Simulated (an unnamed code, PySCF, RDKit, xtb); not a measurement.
# Which structure has the formula CH3F2Ga?, part 2 of 2

Only the formula CH3F2Ga is given. Aim: find the structure of lowest free energy at 298.15 K, then its properties.

xtb, the unnamed code and PySCF; isolated molecules. The steps go on from the part before.

## Step 12: Density, orbitals and dipole (PBE0/def2-TZVPD)

input.yaml

```yaml
basis:
  gaussian:
    orbitals: def2-TZVPD
crystal:
  periodic: [false, false, false]
  atoms:
    - {symbol: C, position_ang: [0.385103, -0.691545, 0.929590]}
    - {symbol: F, position_ang: [-1.395814, 1.462608, -0.800649]}
    - {symbol: F, position_ang: [1.421809, 1.251215, -1.513804]}
    - {symbol: Ga, position_ang: [0.141136, 0.656302, -0.443980]}
    - {symbol: H, position_ang: [-0.287301, -1.534725, 0.737915]}
    - {symbol: H, position_ang: [0.134120, -0.265960, 1.907277]}
    - {symbol: H, position_ang: [1.421567, -1.040315, 0.935332]}
hamiltonian:
  xc: pbe0
output:
  forces: true
  orbitals: {seedname: orbitals}
```

Launch:

```console
$ dft run input.yaml --threads 2 --pin off --max-ram 4350MiB --events-out events.jsonl --progress --plain --runs-dir runs
```

Output, cut to the lines that bear on the results:

```text
Warning: RAYON_NUM_THREADS=2 ignored (pool sized by the plan → 2); use --threads N
Functional definition: PBE0
  name "PBE0"
[...]
1145 factors; their error is unknown
[...]
mean field -58889.87428352 eV, -2164.1629629288 hartree, gradient 3.6e-5 eV, S^2 0.000000; 0 other end points of the search recorded, 0 dependent functions left out
[...]
reference -58889.87432467 eV, -2164.1629644412 hartree; 29, 29 occupied and 169, 169 virtual orbitals, 1145 factors
Total energy: -58889.87432467 eV, -2164.1629644412 hartree
Atom 0 at     0.385103    -0.691545     0.929590 Å, force     0.007832    -0.060501     0.062849 eV/Å
Atom 1 at    -1.395814     1.462608    -0.800649 Å, force     0.537795    -0.277065     0.119366 eV/Å
Atom 2 at     1.421809     1.251215    -1.513804 Å, force    -0.449412    -0.197870     0.363711 eV/Å
Atom 3 at     0.141136     0.656302    -0.443980 Å, force    -0.072266     0.410434    -0.418883 eV/Å
Atom 4 at    -0.287301    -1.534725     0.737915 Å, force     0.092871     0.124469     0.022531 eV/Å
Atom 5 at     0.134120    -0.265960     1.907277 Å, force     0.033179    -0.055223    -0.143010 eV/Å
Atom 6 at     1.421567    -1.040315     0.935332 Å, force    -0.150000     0.055757    -0.006564 eV/Å
Dipole moment:     0.096475    -0.542399     0.553309 e Å
```

It took 5.4 s on 2 threads of Arm Neoverse V1, shared host.

## Step 13: Frequencies after a tight-binding relaxation (GFN2-xTB)

start.xyz

```xyz
7
c791
C      0.385103    -0.691545     0.929590
F     -1.395814     1.462608    -0.800649
F      1.421809     1.251215    -1.513804
Ga     0.141136     0.656302    -0.443980
H     -0.287301    -1.534725     0.737915
H      0.134120    -0.265960     1.907277
H      1.421567    -1.040315     0.935332
```

Launch:

```console
$ xtb start.xyz --gfn 2 --ohess tight
```

Output, cut to the lines that bear on the results:

```text
* xtb version 6.7.1
[...]
          :  # basis functions                  25          :
[...]
          :  # electrons                        24          :
[...]
          :  Hamiltonian                  GFN2-xTB          :
[...]
          :  net charge                          0          :
          :  unpaired electrons                  0          :
[...]
   *** convergence criteria satisfied after 11 iterations ***
[...]
   *** GEOMETRY OPTIMIZATION CONVERGED AFTER 7 ITERATIONS ***
[...]
   *** convergence criteria satisfied after 3 iterations ***
[...]
         ::                     SUMMARY                     ::
         :::::::::::::::::::::::::::::::::::::::::::::::::::::
         :: total energy             -14.450178183993 Eh    ::
         :: gradient norm              0.000101794595 Eh/a0 ::
         :: HOMO-LUMO gap              4.419385864925 eV    ::
         ::.................................................::
         :: SCC energy               -14.513176973232 Eh    ::
         :: -> isotropic ES            0.052788186408 Eh    ::
         :: -> anisotropic ES         -0.001009976288 Eh    ::
         :: -> anisotropic XC          0.001625902581 Eh    ::
         :: -> dispersion             -0.002403055538 Eh    ::
         :: repulsion energy           0.062998789239 Eh    ::
         :: add. restraining           0.000000000000 Eh    ::
         :: total charge               0.000000000000 e     ::
         :::::::::::::::::::::::::::::::::::::::::::::::::::::
[...]
        12        2.0000           -0.4689524             -12.7608 (HOMO)
        13                         -0.3065430              -8.3415 (LUMO)
[...]
     #   Z          covCN         q      C6AA      α(0)
     1   6          3.630    -0.120    23.257     6.944
     2   9          0.693    -0.245    11.720     4.042
     3   9          0.693    -0.245    11.720     4.042
     4  31          2.242     0.267   211.966    32.650
     5   1          0.925     0.113     1.673     2.023
     6   1          0.925     0.113     1.675     2.024
     7   1          0.925     0.117     1.639     2.002
[...]
          | TOTAL ENERGY              -14.450178183993 Eh   |
          | TOTAL ENTHALPY            -14.405430584658 Eh   |
          | TOTAL FREE ENERGY         -14.445506823877 Eh   |
          | GRADIENT NORM               0.000101777924 Eh/α |
[...]
```

## Step 14: Electronic excitations (TD-CAM-B3LYP/def2-SVPD)

An in-house driver calls PySCF's response routines at TD-CAM-B3LYP/def2-SVPD; it has no typed input.

Output:

```text
coarse grid: 30616 points
cycle   1  E = -2164.0360540691  dE = -4.836e-01  |g| = 9.359e-01  |ddm| = 3.006e+00
cycle   2  E = -2163.8534612888  dE =  1.826e-01  |g| = 1.488e+00  |ddm| = 1.723e+00
cycle   3  E = -2164.1838325192  dE = -3.304e-01  |g| = 7.998e-02  |ddm| = 1.001e+00
cycle   4  E = -2164.1847093033  dE = -8.768e-04  |g| = 4.257e-02  |ddm| = 1.168e-01
cycle   5  E = -2164.1849975877  dE = -2.883e-04  |g| = 3.512e-03  |ddm| = 3.015e-02
cycle   6  E = -2164.1850017641  dE = -4.176e-06  |g| = 1.379e-03  |ddm| = 7.104e-03
final grid: 63824 points
cycle   7  E = -2164.1849824996  dE = -3.435e-07  |g| = 1.347e-03  |ddm| = 3.716e-03
cycle   8  E = -2164.1849824886  dE =  1.098e-08  |g| = 1.392e-03  |ddm| = 2.455e-03
cycle   9  E = -2164.1849828889  dE = -4.003e-07  |g| = 1.795e-04  |ddm| = 1.333e-03
cycle  10  E = -2164.1849828942  dE = -5.358e-09  |g| = 3.275e-05  |ddm| = 1.278e-04
cycle  11  E = -2164.1849828947  dE = -4.825e-10  |g| = 7.946e-06  |ddm| = 6.676e-05
converged SCF energy = -2164.1849828947

Static polarisability (au): isotropic 37.974, principal 31.421 37.088 45.413

Singlet excitations
state   eV       nm        f      main configurations
  1   7.4571    166.3   0.02628   H->L+1 0.98
  2   7.6829    161.4   0.28508   H->L 0.93
  3   8.2203    150.8   0.01923   H-1->L 0.84
  4   8.3496    148.5   0.00000   H-2->L 0.81
  5   8.3939    147.7   0.00000   H-1->L+1 0.91
  6   8.8256    140.5   0.00016   H-2->L+1 0.71, H-5->L 0.18
  7   8.8352    140.3   0.04503   H-3->L 0.86
  8   8.9191    139.0   0.00499   H-4->L 0.79

Triplet excitations (Tamm-Dancoff, eV): 6.5435 6.9350 7.8086
```

The roots found:

```tsv
excited state	energy (eV)	strength
1	7.457	0.0263
2	7.683	0.2851
3	8.220	0.0192
4	8.350	0.0000
5	8.394	0.0000
6	8.826	0.0002
7	8.835	0.0450
8	8.919	0.0050
```

## Step 15: NMR shieldings (GIAO PBE0/pcSseg-1)

An in-house driver calls PySCF's response routines at GIAO PBE0/pcSseg-1; it has no typed input.

Output:

```text
coarse grid: 30616 points
cycle   1  E = -2163.6339380145  dE = -4.703e-01  |g| = 1.304e+00  |ddm| = 2.531e+00
cycle   2  E = -2163.2083615911  dE =  4.256e-01  |g| = 2.146e+00  |ddm| = 1.787e+00
cycle   3  E = -2163.8248088378  dE = -6.164e-01  |g| = 2.489e-01  |ddm| = 1.244e+00
cycle   4  E = -2163.8338124853  dE = -9.004e-03  |g| = 8.398e-02  |ddm| = 1.764e-01
cycle   5  E = -2163.8348364485  dE = -1.024e-03  |g| = 6.789e-03  |ddm| = 5.058e-02
cycle   6  E = -2163.8348448545  dE = -8.406e-06  |g| = 2.862e-03  |ddm| = 7.462e-03
final grid: 63824 points
cycle   7  E = -2163.8348376735  dE =  1.337e-06  |g| = 3.788e-03  |ddm| = 4.760e-03
cycle   8  E = -2163.8348345101  dE =  3.163e-06  |g| = 5.408e-03  |ddm| = 6.343e-03
cycle   9  E = -2163.8348410207  dE = -6.511e-06  |g| = 6.175e-04  |ddm| = 3.654e-03
cycle  10  E = -2163.8348410781  dE = -5.740e-08  |g| = 5.320e-05  |ddm| = 3.081e-04
cycle  11  E = -2163.8348410783  dE = -2.642e-10  |g| = 8.276e-06  |ddm| = 2.694e-05
converged SCF energy = -2163.8348410783

GIAO shielding tensors (ppm)
atom      isotropic    diamagn.    paramagn.     s11        s22        s33       span
  0 C      194.367     254.810     -60.443    190.689    191.124    201.288     10.599
  1 F      306.501     476.607    -170.106    165.911    334.339    419.252    253.341
  2 F      304.929     476.626    -171.697    165.765    328.198    420.823    255.058
  3 Ga    1513.868    2639.592   -1125.724   1262.353   1433.948   1845.304    582.951
  4 H       30.827      29.946       0.881     25.513     27.686     39.281     13.768
  5 H       30.824      29.351       1.473     25.524     27.676     39.271     13.748
  6 H       30.921      29.352       1.569     25.249     27.922     39.593     14.344
```

Isotropic shieldings, averaged over atoms that the bond graph makes equivalent (absolute, not shifts):

```tsv
atoms	shielding (ppm)
C1	194.4
F2, F3	305.7
Ga4	1513.9
H5, H6, H7	30.86
```

## Step 16: The cation at the same geometry (PBE0/def2-TZVPD)

input.yaml, as its differences from that of step 12:

```diff
@@ -13,6 +13,7 @@
     - {symbol: H, position_ang: [1.421567, -1.040315, 0.935332]}
+total_charge: 1
+magnetization:
+  spin_polarized: true
+  initial_magnetization: 1
 hamiltonian:
   xc: pbe0
-output:
-  forces: true
-  orbitals: {seedname: orbitals}
```

Launch:

```console
$ dft run input.yaml --threads 2 --pin off --max-ram 4350MiB --events-out events.jsonl --progress --plain --runs-dir runs
```

Output:

```text
Warning: RAYON_NUM_THREADS=2 ignored (pool sized by the plan → 2); use --threads N
Functional definition: PBE0
  name "PBE0"
  parameter a = 0.25
  parameter kappa = 0.804
  parameter beta = 0.06672455060314922
  exchange = (1 - a)*pbe_x(kappa = kappa, mu = beta*pi^2/3) + a*exact_x
  correlation = pbe_c(beta = beta)
1145 factors; their error is unknown
mean field evaluation 1: about -58861.5468 eV, gradient 7.3e1 eV
mean field evaluation 2: about -58773.9747 eV, gradient 1.7e2 eV
mean field evaluation 4: about -58876.6335 eV, gradient 1.6e1 eV
mean field evaluation 8: about -58877.7230 eV, gradient 4.4e-1 eV
mean field evaluation 16: about -58877.8979 eV, gradient 2.2e-3 eV
mean field evaluation 32: about -58876.9255 eV, gradient 1.0e1 eV
mean field -58877.89785334 eV, -2163.7228372375 hartree, gradient 3.3e-5 eV, S^2 0.762515; 4 other end points of the search recorded, 0 dependent functions left out
reference -58877.89789185 eV, -2163.7228386527 hartree; 29, 28 occupied and 169, 170 virtual orbitals, 1145 factors
Total energy: -58877.89789185 eV, -2163.7228386527 hartree
```

Wall time 14 s (2 threads of Arm Neoverse V1, shared host); peak memory 0.64 GiB.

Difference from the parent: 11.98 eV.

## Step 17: The anion at the same geometry (PBE0/def2-TZVPD)

input.yaml, as its differences from that of step 16:

```diff
@@ -1,4 +1 @@
-basis:
-  gaussian:
-    orbitals: def2-TZVPD
 crystal:
@@ -13,7 +10,7 @@
     - {symbol: H, position_ang: [1.421567, -1.040315, 0.935332]}
-total_charge: 1
-magnetization:
-  spin_polarized: true
-  initial_magnetization: 1
-hamiltonian:
-  xc: pbe0
+basis:
+  gaussian: {orbitals: def2-TZVPD}
+total_charge: -1
+magnetization: {spin_polarized: true, initial_magnetization: 1}
+hamiltonian: {xc: {name: PBE0}}
+scf: {lower_state_search: "off"}
```

Launch:

```console
$ dft run input.yaml --threads 2 --pin off --max-ram 4350MiB --events-out events.jsonl --progress --plain --runs-dir runs
```

Output, cut to the lines that bear on the results:

```text
Warning: RAYON_NUM_THREADS=2 ignored (pool sized by the plan → 2); use --threads N
Functional definition: PBE0
  name "PBE0"
[...]
1145 factors; their error is unknown
[...]
mean field -58889.66874668 eV, -2164.1554095894 hartree, gradient 2.7e-6 eV, S^2 0.750981; 0 other end points of the search recorded, 0 dependent functions left out
reference -58889.66878540 eV, -2164.1554110122 hartree; 30, 29 occupied and 168, 169 virtual orbitals, 1145 factors
Total energy: -58889.66878540 eV, -2164.1554110122 hartree
Checks for a lower state left out: stability, starts, cluster_reference, orbital_swaps, neighbouring_geometries, increment
```

Run time: 5.7 s. Hardware: 2 threads of Arm Neoverse V1, shared host; peak memory 0.57 GiB.

Parent less the species with the added electron: -0.21 eV. The extra electron isn't bound at this geometry, so the number measures the basis, not the molecule.

## Step 18: The triplet at the same geometry (PBE0/def2-TZVPD)

input.yaml

```yaml
crystal:
  periodic: [false, false, false]
  atoms:
    - symbol: C
      position_ang: [0.385103, -0.691545, 0.929590]
    - symbol: F
      position_ang: [-1.395814, 1.462608, -0.800649]
    - symbol: F
      position_ang: [1.421809, 1.251215, -1.513804]
    - symbol: Ga
      position_ang: [0.141136, 0.656302, -0.443980]
    - symbol: H
      position_ang: [-0.287301, -1.534725, 0.737915]
    - symbol: H
      position_ang: [0.134120, -0.265960, 1.907277]
    - symbol: H
      position_ang: [1.421567, -1.040315, 0.935332]
basis:
  gaussian:
    orbitals: def2-TZVPD
magnetization:
  spin_polarized: true
  initial_magnetization: 2
hamiltonian:
  xc: pbe0
```

Launch:

```console
$ dft run input.yaml --threads 2 --pin off --max-ram 4350MiB --events-out events.jsonl --progress --plain --runs-dir runs
```

Output:

```text
Warning: RAYON_NUM_THREADS=2 ignored (pool sized by the plan → 2); use --threads N
Functional definition: PBE0
  name "PBE0"
  parameter a = 0.25
  parameter kappa = 0.804
  parameter beta = 0.06672455060314922
  exchange = (1 - a)*pbe_x(kappa = kappa, mu = beta*pi^2/3) + a*exact_x
  correlation = pbe_c(beta = beta)
1145 factors; their error is unknown
mean field evaluation 1: about -58877.0679 eV, gradient 4.3e1 eV
mean field evaluation 2: about -58869.9629 eV, gradient 6.8e1 eV
mean field evaluation 4: about -58883.2539 eV, gradient 2.6e0 eV
mean field evaluation 8: about -58883.2920 eV, gradient 2.1e-1 eV
mean field evaluation 16: about -58883.4687 eV, gradient 8.0e-4 eV
mean field evaluation 32: about -58883.4442 eV, gradient 1.9e0 eV
mean field -58883.46873038 eV, -2163.9275631929 hartree, gradient 1.6e-5 eV, S^2 2.007288; 6 other end points of the search recorded, 0 dependent functions left out
reference -58883.46878329 eV, -2163.9275651372 hartree; 30, 28 occupied and 168, 170 virtual orbitals, 1145 factors
Total energy: -58883.46878329 eV, -2163.9275651372 hartree
```

Wall time 16 s (2 threads of Arm Neoverse V1, shared host); peak memory 0.64 GiB.

It lies 6.41 eV above the singlet.

## Step 19: Stability of the closed-shell solution (PBE0/def2-SVP)

input.py

```python
from pyscf import gto, dft

mol = gto.Mole()
mol.atom = '''
C    0.385103  -0.691545   0.929590
F   -1.395814   1.462608  -0.800649
F    1.421809   1.251215  -1.513804
Ga   0.141136   0.656302  -0.443980
H   -0.287301  -1.534725   0.737915
H    0.134120  -0.265960   1.907277
H    1.421567  -1.040315   0.935332
'''
mol.max_memory = 3100
mol.verbose = 3
mol.charge = 0
mol.spin = 0
mol.basis = 'def2-svp'
mol.build()

mf = dft.RKS(mol, xc='pbe0')
mf = mf.density_fit(auxbasis='def2-universal-jkfit')
mf.grids.level = 3
mf.max_cycle = 100
mf.kernel()
if not mf.converged:
    mf = mf.newton().run(mf.mo_coeff, mf.mo_occ)

etot = mf.e_tot
print('E = %.10f Eh' % etot)
mo_i, mo_e, stable_i, stable_e = mf.stability(internal=True, external=True, return_status=True)
print('stable: internal', stable_i, 'external', stable_e)
```

Launch:

```console
$ OMP_NUM_THREADS=2 python input.py
```

Output:

```text
converged SCF energy = -2163.61691704066
E = -2163.6169170407 Eh
<class 'pyscf.df.df_jk.DFRKS'> wavefunction is stable in the internal stability analysis
<class 'pyscf.df.df_jk.DFRKS'> wavefunction is stable in the real -> complex stability analysis
<class 'pyscf.df.df_jk.DFRKS'> wavefunction is stable in the RHF/RKS -> UHF/UKS stability analysis
stable: internal True external True
```

## Step 20: Summary of results

This closing draws on all 2 parts.

| quantity | value |
| --- | --- |
| lowest structure found | [CH3][Ga]([F])[F], singlet, Cs |
| next finalist | F[CH2][GaH][F], singlet, 50.2 kcal/mol higher in G |
| share at equilibrium, among the finalists | 100.0 % |
| funnel | 19 starts, 9 minima at GFN2-xTB, 7 screening runs, 3 relaxed, 2 ranked |
| harmonic wavenumbers, lowest and highest (PBE0-D3(BJ)/pcseg-1) | 9i and 3210 cm⁻¹ |
| rotational constants, same geometry | 0.201, 0.1669, 0.09278 cm⁻¹ |
| dipole moment (PBE0/def2-TZVPD) | 3.75 D |
| HOMO energy (PBE0/def2-TZVPD) | -9.70 eV |
| LUMO energy (PBE0/def2-TZVPD) | -1.20 eV |
| HOMO–LUMO gap (PBE0/def2-TZVPD) | 8.50 eV |
| lowest excitation (TD-CAM-B3LYP/def2-SVPD) | 7.46 eV (f = 0.026) |
| strongest of the states computed, same level | 7.68 eV (f = 0.285) |
| lowest triplet excitation, same level, Tamm-Dancoff | 6.54 eV |
| vertical ionisation energy | 11.98 eV |
| vertical electron affinity | -0.21 eV (unbound: the value depends on the basis) |
| vertical triplet less singlet | +6.41 eV |

What this shows: `[CH3][Ga]([F])[F]` comes out lowest. Among the finalists first place is clear (50.2 kcal/mol); structures outside the list aren't covered. GFN2-xTB, HF/STO-3G, r2SCAN-D4/def2-SVP, PBE0-D3(BJ)/pcseg-1, HF/def2-TZVP and MP2/def2-TZVP already put its bonding pattern lowest among the structures in one piece. Lowest found is not proven lowest: the search is finite, and each finalist counts with one conformer. Patterns outside the rules of the enumeration were met only by chance.
